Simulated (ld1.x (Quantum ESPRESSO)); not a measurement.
**Pseudopotential generation for neodymium: TM, PBE**

Task: generate the file, and judge it by its errors in other configurations, its logarithmic derivatives, its ghosts and its cutoff.

The numbers are computed with ld1.x (Quantum ESPRESSO) 7.5 (PBE, scalar-relativistic, spin-unpolarised reference atom).

## Step 1: Starting point

The settings as typed:

```
element                 : neodymium (Nd, Z = 60)
type                    : norm-conserving Troullier–Martins (Kleinman–Bylander form)
frozen core             : [Xe]
valence charge          : 6
reference configuration : 4f4 5d0 6s2 6p0
partial waves           : 6s (bound): rc 3.65 bohr; 6p (bound, empty): rc 3.55 bohr; 5d (bound, empty): rc 2.15 bohr; 4f (bound): rc 1.15 bohr
local potential         : the f channel
core correction         : a·sin(br)/r model core, default radius (core density twice the valence density)
```

The outer shells as boxes (Hund's rule for the drawing; the calculation is spin-unpolarised):

```
[Xe] core
4f [↑ ][↑ ][↑ ][↑ ][  ][  ][  ]
5d [  ][  ][  ][  ][  ]
6s [↑↓]
6p [  ][  ][  ]
```

## Step 2: The generation run

File Nd.in:

```
 &input
   title='Nd', zed=60., rel=1, dft='PBE', iswitch=3,
   config='[Xe] 4f4 5d0 6s2 6p0',
   nld=4, rlderiv=3.95, eminld=-2.0, emaxld=5.0, deld=0.02
 /
 &inputp
   pseudotype=2, tm=.true., lloc=3,
   nlcc=.true.,
   file_pseudopw='Nd.UPF', file_wfcaegen='ae.wfc', file_wfcncgen='nc.wfc', file_beta='beta', file_chi='chi'
 /
4
6S  1  0   2.00   0.00  3.65  3.65  0.0
6P  2  1   0.00   0.00  3.55  3.55  0.0
5D  3  2   0.00   0.00  2.15  2.15  0.0
4F  4  3   4.00   0.00  1.15  1.15  0.0
 &test
   configts(1)='4f4 5d0 6s2 6p0'
 /
```

On the command line:

```console
$ ld1.x < Nd.in > Nd.out
```

What the program wrote to Nd.out (without the banner and most projector matrices):

```text
     Program LD1 v.7.5
     --------------------------- All-electron run ----------------------------

     Nd
     scalar relativistic calculation

     atomic number is 60.00
     dft =PBE   lsd =0 sic =0 latt =0  beta=0.20 tr2=1.0E-14
     Exchange-correlation= PBE
                           (   1   4   3   4   0   0   0)
     mesh =1257 r(mesh) = 100.04854 a.u. xmin = -7.00 dx = 0.01250
     1 Ry =  13.60569312 eV, c = 137.03599908

     n l     nl                  e(Ry)          e(Ha)          e(eV)
     1 0     1S 1( 2.00)     -3190.1189     -1595.0594    -43403.7785
     2 0     2S 1( 2.00)      -515.9784      -257.9892     -7020.2431
     2 1     2P 1( 6.00)      -461.2298      -230.6149     -6275.3515
     3 0     3S 1( 2.00)      -111.9436       -55.9718     -1523.0700
     3 1     3P 1( 6.00)       -94.6801       -47.3401     -1288.1884
     4 0     4S 1( 2.00)       -22.2614       -11.1307      -302.8824
     4 1     4P 1( 6.00)       -16.6084        -8.3042      -225.9694
     3 2     3D 1(10.00)       -70.7413       -35.3706      -962.4844
     5 0     5S 1( 2.00)        -2.9740        -1.4870       -40.4628
     5 1     5P 1( 6.00)        -1.6235        -0.8117       -22.0885
     4 2     4D 1(10.00)        -8.5754        -4.2877      -116.6739
     4 3     4F 1( 4.00)        -0.1287        -0.0644        -1.7511
     5 2     5D 1( 0.00)        -0.1409        -0.0705        -1.9173
     6 0     6S 1( 2.00)        -0.2574        -0.1287        -3.5017
     6 1     6P 1( 0.00)        -0.0905        -0.0453        -1.2318

     final scf error:  2.0E-15 reached in  33 iterations

     Etot =  -19247.976099 Ry,   -9623.988049 Ha, -261882.056035 eV

     Ekin =   20487.125564 Ry,   10243.562782 Ha,  278741.543393 eV
     Encl =  -46749.361189 Ry,  -23374.680594 Ha, -636057.462031 eV
     Eh   =    7458.516287 Ry,    3729.258143 Ha,  101478.283748 eV
     Exc  =    -444.256760 Ry,    -222.128380 Ha,   -6044.421145 eV

     normalization and overlap integrals

     s(1S/1S) =  1.000000  <r> =   0.0236  <r2> =    0.0008  r(max) =   0.0151
     s(2S/2S) =  1.000000  <r> =   0.1010  <r2> =    0.0120  r(max) =   0.0857
     s(2P/2P) =  1.000000  <r> =   0.0888  <r2> =    0.0096  r(max) =   0.0693
     s(3S/3S) =  1.000000  <r> =   0.2663  <r2> =    0.0810  r(max) =   0.2449
     s(3P/3P) =  1.000000  <r> =   0.2645  <r2> =    0.0811  r(max) =   0.2389
     s(4S/4S) =  1.000000  <r> =   0.6073  <r2> =    0.4161  r(max) =   0.5659
     s(4P/4P) =  1.000000  <r> =   0.6431  <r2> =    0.4703  r(max) =   0.5875
     s(3D/3D) =  1.000000  <r> =   0.2417  <r2> =    0.0688  r(max) =   0.1956
     s(5S/5S) =  1.000000  <r> =   1.4729  <r2> =    2.4409  r(max) =   1.3240
     s(5P/5P) =  1.000000  <r> =   1.7289  <r2> =    3.3995  r(max) =   1.5003
     s(4D/4D) =  1.000000  <r> =   0.7070  <r2> =    0.5802  r(max) =   0.6176
     s(4F/4F) =  1.000001  <r> =   1.1296  <r2> =    1.8440  r(max) =   0.6657
     s(5D/5D) =  1.000000  <r> =   3.3226  <r2> =   13.7749  r(max) =   2.2382
     s(6S/6S) =  1.000000  <r> =   4.4360  <r2> =   22.3352  r(max) =   3.7835
     s(6P/6P) =  1.000000  <r> =   6.1391  <r2> =   43.2793  r(max) =   5.0438

     ------------------------ End of All-electron run ------------------------

     --------------------- Generating NC pseudopotential ---------------------

      Generating local pot.: lloc=3, matching radius rcloc =   1.1500

      Computing core charge for nlcc:

       r > 2.70 : true rho core
       r < 2.70 : rho core = a sin(br)/r    a=   0.96  b=   1.01

      Integrated core pseudo-charge :   3.19

      Wfc   6S  rcut= 3.690  Using Troullier-Martins method

      Wfc   6P  rcut= 3.510  Using Troullier-Martins method

      Wfc   5D  rcut= 2.129  Using Troullier-Martins method

     ------------------- End of pseudopotential generation -------------------

     [... the all-electron block is printed once more ...]


     Computing logarithmic derivative in   3.95280
     Computing logarithmic derivative in   3.95280
     Computing the partial wave expansion
     R is outside the sphere for l=    0 j= 0.00
     R is outside the sphere for l=    1 j= 0.00
     R is outside the sphere for l=    2 j= 0.00
       no projector for channel:   3

     ---------------------- Testing the pseudopotential ----------------------

     Nd
     scalar relativistic calculation

     atomic number is 60.00   valence charge is  6.00
     dft =PBE   lsd =0 sic =0 latt =0  beta=0.20 tr2=1.0E-14
     mesh =1257 r(mesh) = 100.04854 xmin = -7.00 dx = 0.01250

     n l     nl             e AE (Ry)        e PS (Ry)    De AE-PS (Ry)
     4 3     4F   1( 4.00)       -0.12871       -0.12865       -0.00005
     3 2     5D   1( 0.00)       -0.14092       -0.14092       -0.00000
     1 0     6S   1( 2.00)       -0.25737       -0.25737        0.00000
     2 1     6P   1( 0.00)       -0.09054       -0.09054       -0.00000

     eps = 6.0E-15  iter = 22

     Etot =  -19247.976099 Ry,   -9623.988049 Ha, -261882.056035 eV
     Etotps =   -20.023132 Ry,     -10.011566 Ha,    -272.428594 eV

     Ekin =      93.209029 Ry,      46.604515 Ha,    1268.173448 eV
     Encl =    -124.459260 Ry,     -62.229630 Ha,   -1693.354501 eV
     Ehrt =      18.297057 Ry,       9.148528 Ha,     248.944140 eV
     Ecxc =      -7.564920 Ry,      -3.782460 Ha,    -102.925983 eV
     (Ecc =      -1.797002 Ry,      -0.898501 Ha,     -24.449459 eV)
     Epseu=       0.494962 Ry,       0.247481 Ha,       6.734302 eV

     ---------------------- End of pseudopotential test ----------------------
```

Run time: 3.9 s. Hardware: 1 thread of Neoverse-V1, shared host. This counts the later configuration tests of the new file too.

All-electron and pseudo partial waves u(r) = r·R(r), from the program's wave files:

```csv
r (bohr),5d AE,5d PS
0.182,0.1395,0.0019
0.365,-0.1263,0.0151
0.548,-0.2349,0.0480
0.730,-0.1383,0.1036
0.912,0.0297,0.1794
1.095,0.1946,0.2678
1.277,0.3285,0.3567
1.460,0.4280,0.4359
1.642,0.4954,0.4968
1.825,0.5374,0.5375
2.007,0.5595,0.5595
2.190,0.5674,0.5674
2.372,0.5651,0.5651
2.555,0.5559,0.5559
2.738,0.5422,0.5422
2.920,0.5256,0.5256
3.102,0.5074,0.5074
3.285,0.4883,0.4883
3.468,0.4689,0.4689
3.650,0.4495,0.4495
3.832,0.4301,0.4301
4.015,0.4108,0.4108
4.198,0.3916,0.3916
4.380,0.3728,0.3728
4.562,0.3542,0.3542
4.745,0.3360,0.3360
```

## Step 3: Configuration tests

File Nd.test.in:

```
 &input
   title='Nd', zed=60., rel=1, dft='PBE', iswitch=2,
   config='[Xe] 4f4 5d0 6s2 6p0'
 /
 &test
   file_pseudo='Nd.UPF', nconf=8,
   configts(1)='4f4 5d0 6s2 6p0',
   configts(2)='4f4 5d0 6s1 6p0',
   configts(3)='4f4 5d0 6s0 6p0',
   configts(4)='4f3 5d0 6s0 6p0',
   configts(5)='4f4 5d1 6s1 6p0',
   configts(6)='4f3 5d0 6s2 6p0',
   configts(7)='4f4 5d0 6s0 6p2',
   configts(8)='4f4 5d0 6s0 6p1'
 /
```

On the command line:

```console
$ ld1.x < Nd.test.in > Nd.test.out
```

Nd.test.out, the pseudopotential blocks, each with the warnings that came before it:

```text
     ---------------------- Testing the pseudopotential ----------------------

     Nd
     scalar relativistic calculation

     atomic number is 60.00   valence charge is  6.00
     dft =PBE   lsd =0 sic =0 latt =0  beta=0.20 tr2=1.0E-14
     mesh =1257 r(mesh) = 100.04854 xmin = -7.00 dx = 0.01250

     n l     nl             e AE (Ry)        e PS (Ry)    De AE-PS (Ry)
     4 3     4F   1( 4.00)       -0.12871       -0.12865       -0.00005
     3 2     5D   1( 0.00)       -0.14092       -0.14092       -0.00000
     1 0     6S   1( 2.00)       -0.25737       -0.25737        0.00000
     2 1     6P   1( 0.00)       -0.09054       -0.09054       -0.00000

     eps = 2.8E-15  iter = 23

     Etot =  -19247.976098 Ry,   -9623.988049 Ha, -261882.056035 eV
     Etotps =   -20.023132 Ry,     -10.011566 Ha,    -272.428590 eV

     Ekin =      93.209030 Ry,      46.604515 Ha,    1268.173455 eV
     Encl =    -124.459260 Ry,     -62.229630 Ha,   -1693.354502 eV
     Ehrt =      18.297057 Ry,       9.148528 Ha,     248.944139 eV
     Ecxc =      -7.564920 Ry,      -3.782460 Ha,    -102.925983 eV
     (Ecc =      -1.797002 Ry,      -0.898501 Ha,     -24.449459 eV)
     Epseu=       0.494962 Ry,       0.247481 Ha,       6.734301 eV

     ---------------------- End of pseudopotential test ----------------------

     BEWARE! Errors in PS-KS equations
     Warning: n=1, l=0 expected 0 nodes, found 2
     Warning: n=2, l=1 expected 0 nodes, found 2
     Warning: n=3, l=2 expected 0 nodes, found 1
     ---------------------- Testing the pseudopotential ----------------------

     Nd
     [...]
     n l     nl             e AE (Ry)        e PS (Ry)    De AE-PS (Ry)
     4 3     4F   1( 4.00)       -0.56207       -1.07181        0.50974  !
     3 2     5D   1( 0.00)       -0.53759       -0.53759        0.00000
     1 0     6S   1( 1.00)       -0.60255       -0.60255        0.00000
     2 1     6P   1( 0.00)       -0.38499       -0.38499        0.00000

     eps = 7.6E-15  iter = 26

     Etot =  -19247.549946 Ry,   -9623.774973 Ha, -261876.257938 eV
     Etotps =   -19.403700 Ry,      -9.701850 Ha,    -264.000792 eV
     dEtot_ae =       0.426152 Ry
     dEtot_ps =       0.619432 Ry,   Delta E=      -0.193279 Ry

     [...]
     ---------------------- End of pseudopotential test ----------------------

     ---------------------- Testing the pseudopotential ----------------------

     Nd
     [...]
     n l     nl             e AE (Ry)        e PS (Ry)    De AE-PS (Ry)
     4 3     4F   1( 4.00)       -1.07123       -1.07181        0.00059
     3 2     5D   1( 0.00)       -0.99726       -1.00277        0.00552  !
     1 0     6S   1( 0.00)       -0.98448       -0.98448        0.00000
     2 1     6P   1( 0.00)       -0.70745       -0.72175        0.01430  !

     eps = 6.7E-15  iter = 12

     Etot =  -19246.757139 Ry,   -9623.378569 Ha, -261865.471244 eV
     Etotps =   -18.801146 Ry,      -9.400573 Ha,    -255.802619 eV
     dEtot_ae =       1.218960 Ry
     dEtot_ps =       1.221986 Ry,   Delta E=      -0.003027 Ry

     [...]
     ---------------------- End of pseudopotential test ----------------------

     ---------------------- Testing the pseudopotential ----------------------

     Nd
     [...]
     n l     nl             e AE (Ry)        e PS (Ry)    De AE-PS (Ry)
     4 3     4F   1( 3.00)       -2.26253       -2.47343        0.21091  !
     3 2     5D   1( 0.00)       -1.77290       -1.77290        0.00000
     1 0     6S   1( 0.00)       -1.56798       -1.56798        0.00000
     2 1     6P   1( 0.00)       -1.21126       -1.56680        0.35554  !

     eps = 4.3E-15  iter = 18

     Etot =  -19245.107187 Ry,   -9622.553593 Ha, -261843.022501 eV
     Etotps =   -17.058813 Ry,      -8.529407 Ha,    -232.096975 eV
     dEtot_ae =       2.868912 Ry
     dEtot_ps =       2.964319 Ry,   Delta E=      -0.095407 Ry

     [...]
     ---------------------- End of pseudopotential test ----------------------

     Warning: convergence not achieved
     Warning: n=4, l=3 expected 0 nodes, found 1
     ---------------------- Testing the pseudopotential ----------------------

     Nd
     [...]
     n l     nl             e AE (Ry)        e PS (Ry)    De AE-PS (Ry)
     4 3     4F   1( 4.00)       -0.05019       -0.00016       -0.05003  !
     3 2     5D   1( 1.00)       -0.09422       -0.00003       -0.09419  !
     1 0     6S   1( 1.00)       -0.22720       -0.22720        0.00000
     2 1     6P   1( 0.00)       -0.07612       -0.07612        0.00000

     eps = 1.2E-02  iter =201

     Etot =  -19247.850668 Ry,   -9623.925334 Ha, -261880.349468 eV
     Etotps =    -6.331874 Ry,      -3.165937 Ha,     -86.149540 eV
     dEtot_ae =       0.125430 Ry
     dEtot_ps =      13.691258 Ry,   Delta E=     -13.565827 Ry

     [...]
     ---------------------- End of pseudopotential test ----------------------

     BEWARE! Errors in PS-KS equations
     ---------------------- Testing the pseudopotential ----------------------

     Nd
     [...]
     n l     nl             e AE (Ry)        e PS (Ry)    De AE-PS (Ry)
     4 3     4F   1( 3.00)       -1.12236       -2.47343        1.35107  !
     3 2     5D   1( 0.00)       -0.73900       -0.73900        0.00000
     1 0     6S   1( 2.00)       -0.71219       -0.71219        0.00000
     2 1     6P   1( 0.00)       -0.45753       -0.45753        0.00000

     eps = 9.9E-15  iter = 16

     Etot =  -19247.374456 Ry,   -9623.687228 Ha, -261873.870276 eV
     Etotps =   -18.483197 Ry,      -9.241599 Ha,    -251.476713 eV
     dEtot_ae =       0.601642 Ry
     dEtot_ps =       1.539935 Ry,   Delta E=      -0.938292 Ry

     [...]
     ---------------------- End of pseudopotential test ----------------------

     ---------------------- Testing the pseudopotential ----------------------

     Nd
     [...]
     n l     nl             e AE (Ry)        e PS (Ry)    De AE-PS (Ry)
     4 3     4F   1( 4.00)       -0.29599       -0.29316       -0.00283
     3 2     5D   1( 0.00)       -0.26891       -0.26888       -0.00003
     1 0     6S   1( 0.00)       -0.34713       -0.34713        0.00000
     2 1     6P   1( 2.00)       -0.16395       -0.16327       -0.00068

     eps = 5.9E-15  iter = 16

     Etot =  -19247.625972 Ry,   -9623.812986 Ha, -261877.292326 eV
     Etotps =   -19.672477 Ry,      -9.836239 Ha,    -267.657686 eV
     dEtot_ae =       0.350126 Ry
     dEtot_ps =       0.350655 Ry,   Delta E=      -0.000529 Ry

     [...]
     ---------------------- End of pseudopotential test ----------------------

     ---------------------- Testing the pseudopotential ----------------------

     Nd
     [...]
     n l     nl             e AE (Ry)        e PS (Ry)    De AE-PS (Ry)
     4 3     4F   1( 4.00)       -0.64523       -0.63780       -0.00743  !
     3 2     5D   1( 0.00)       -0.60250       -0.60056       -0.00195
     1 0     6S   1( 0.00)       -0.65042       -0.65042        0.00000
     2 1     6P   1( 1.00)       -0.43113       -0.43052       -0.00061

     eps = 1.2E-15  iter = 14

     Etot =  -19247.331379 Ry,   -9623.665690 Ha, -261873.284183 eV
     Etotps =   -19.378582 Ry,      -9.689291 Ha,    -263.659034 eV
     dEtot_ae =       0.644719 Ry
     dEtot_ps =       0.644550 Ry,   Delta E=       0.000169 Ry

     [...]
     ---------------------- End of pseudopotential test ----------------------
```

3 tests gave no usable energy difference (4f4 5d0 6s1 6p0; 4f4 5d1 6s1 6p0; 4f3 5d0 6s2 6p0).

Excitation and ionisation energies from 4f4 5d0 6s2 6p0, with the error of the potential.

```csv
valence configuration,charge,ΔE all-electron (eV),error AE − PS (meV)
4f4 5d0 6s0 6p0,+2,16.585,-41
4f3 5d0 6s0 6p0,+3,39.034,-1298
4f4 5d0 6s0 6p2,0,4.764,-7.2
4f4 5d0 6s0 6p1,+1,8.772,+2.3
```

## Step 4: Logarithmic derivatives

Taken from the files of the generation run. The phase is arctan(r·u′/u) with u = r·R, unwrapped, with energies in Ry. A pole is an energy at which the radial function vanishes at the test radius. The pseudo phase is shifted by a multiple of π to meet the all-electron one at the reference energy. Levels narrower than the energy grid can be missing from the poles. The last column is the largest difference on the grid between −1 and +1 Ry.

```tsv
channel	radius (bohr)	reference (Ry)	poles AE	poles PS	window around the reference with phases within 0.05 rad (Ry)	largest difference near zero (rad)
s	3.95	-0.26	0.75, 4.84	-0.05, 0.91	below -0.1	3.108
p	3.95	-0.09	-1.60, 1.50	0.83, 3.12	-1.4 to 0.1	0.205
d	3.95	-0.14	0.15, 2.93	0.15, 2.88	below 4.3	0.004
f	3.95	-0.13	-0.11, 1.93	-0.11, 1.94	below 3.0	0.010
```

Phases (rad) along the scan:

```csv
E (Ry),s AE,s PS,f AE,f PS
-2.00,1.363,1.360,1.406,1.406
-1.52,1.318,1.313,1.387,1.387
-1.04,1.224,1.217,1.358,1.358
-0.56,0.900,0.887,1.309,1.309
-0.08,-0.919,-1.065,-1.764,-1.764
0.40,-1.462,-4.562,-2.082,-2.082
0.88,-1.599,-4.707,-3.335,-3.325
1.36,-1.693,-4.790,-4.479,-4.475
1.84,-1.822,-4.877,-4.689,-4.686
2.32,-2.253,-5.045,-4.806,-4.802
2.80,-4.073,-5.925,-4.978,-4.961
3.28,-4.497,-7.452,-6.086,-5.850
3.76,-4.609,-7.690,-7.568,-7.531
4.24,-4.666,-7.774,-7.745,-7.732
4.72,-4.704,-7.822,-7.817,-7.808
```

## Step 5: Cutoff and ghost test in a Bessel basis

A separate test, outside the generator: the pseudo-atom's Hamiltonian at the reference potential is diagonalised in spherical Bessel functions j_l(qr) that vanish at 20 bohr, with q² up to the cutoff.

All-electron valence levels (Ry): 6s -0.2574, 6p -0.0905, 5d -0.1409, 4f -0.1287. The lowest levels of each channel (Ry) by cutoff; the last column sums, over occupied levels, occupation times the distance from the level at 400 Ry. A positive value at high cutoff is not a bound level.

```csv
cutoff (Ry),s #1,s #2,s #3,p #1,p #2,p #3,d #1,d #2,f #1,Σ f·Δε (mRy)
8,-21.6668,-0.2573,0.0009,-2.2650,-0.0897,0.0460,-0.1238,0.0457,0.0890,870.4
15,-34.6680,-0.2574,-0.0797,-7.0355,-0.0904,0.0457,-0.1405,0.0437,0.0889,870.1
25,-47.0917,-2.2857,-0.2574,-14.1045,-0.0905,0.0449,-0.1409,0.0436,0.0889,870.0
40,-57.2013,-5.7077,-0.2574,-22.8670,-0.5141,-0.0905,-0.1409,0.0436,0.0889,869.9
55,-61.3132,-8.9786,-0.2574,-29.2946,-1.0655,-0.0905,-0.7327,-0.1409,0.0889,869.9
90,-64.0699,-14.9036,-0.2574,-35.9673,-2.1580,-0.0905,-7.4566,-0.1409,0.0888,869.7
120,-64.3916,-17.2793,-0.2574,-37.6836,-2.9705,-0.0905,-10.1029,-0.1409,0.0886,868.5
180,-64.4237,-18.3876,-0.2574,-38.1068,-3.5251,-0.0905,-11.5424,-0.1409,-0.0867,167.3
230,-64.4280,-18.4221,-0.2574,-38.1127,-3.5727,-0.0905,-11.6222,-0.1409,-0.1266,7.9
260,-64.4298,-18.4223,-0.2574,-38.1136,-3.5734,-0.0905,-11.6238,-0.1409,-0.1283,1.1
300,-64.4309,-18.4240,-0.2574,-38.1150,-3.5735,-0.0905,-11.6241,-0.1409,-0.1285,0.4
400,-64.4313,-18.4264,-0.2574,-38.1163,-3.5742,-0.0905,-11.6251,-0.1409,-0.1286,0.0
```

The sum stays within 10 mRy from 230 Ry and within 1 mRy from 300 Ry. The sum leaves out empty levels, which can need more. Ghost test: ghost states, bound below the all-electron valence or empty levels of the same l: s at -876.6 eV, p at -518.6 eV, s at -250.7 eV, d at -158.2 eV, p at -48.6 eV.

## Step 6: Outcome

| quantity | value |
| --- | --- |
| cutoffs for 10 and 1 mRy, occupied levels | 230 Ry and 300 Ry |
| bound ghosts | s at -876.63 eV, p at -518.60 eV, s at -250.70 eV, d at -158.17 eV and 1 more |
| largest test error (AE − PS) | -1298 meV, for 4f3 5d0 6s0 6p0 (3 tests unsolved) |
| largest phase difference near zero energy, channels read | 3.108 rad |

What this shows: It has a bound ghost (s, p, d), a state that the atom doesn't have, and that rules the file out. The worst unpolarised test, 4f3 5d0 6s0 6p0, is off by 1298 meV on 39.0 eV; by total energies transferability rates as poor. Of the tests 3 gave no usable energy difference, which is a warning in itself. By its cutoff, 230 Ry for the looser tolerance, it is very hard. The slowest occupied level is 4f: taken alone it needs 260 Ry to come within 1 mRy, against 6 Ry or less for 6s. Of the channels read, s scatters worst near zero energy, by up to 3.11 rad. A step near π is an extra or missing state, not a misfit of shape. The pseudo curves have a pole with no partner nearby in the atom's: s at -0.05 Ry. These are tests on the free atom; a crystal test is still owed.
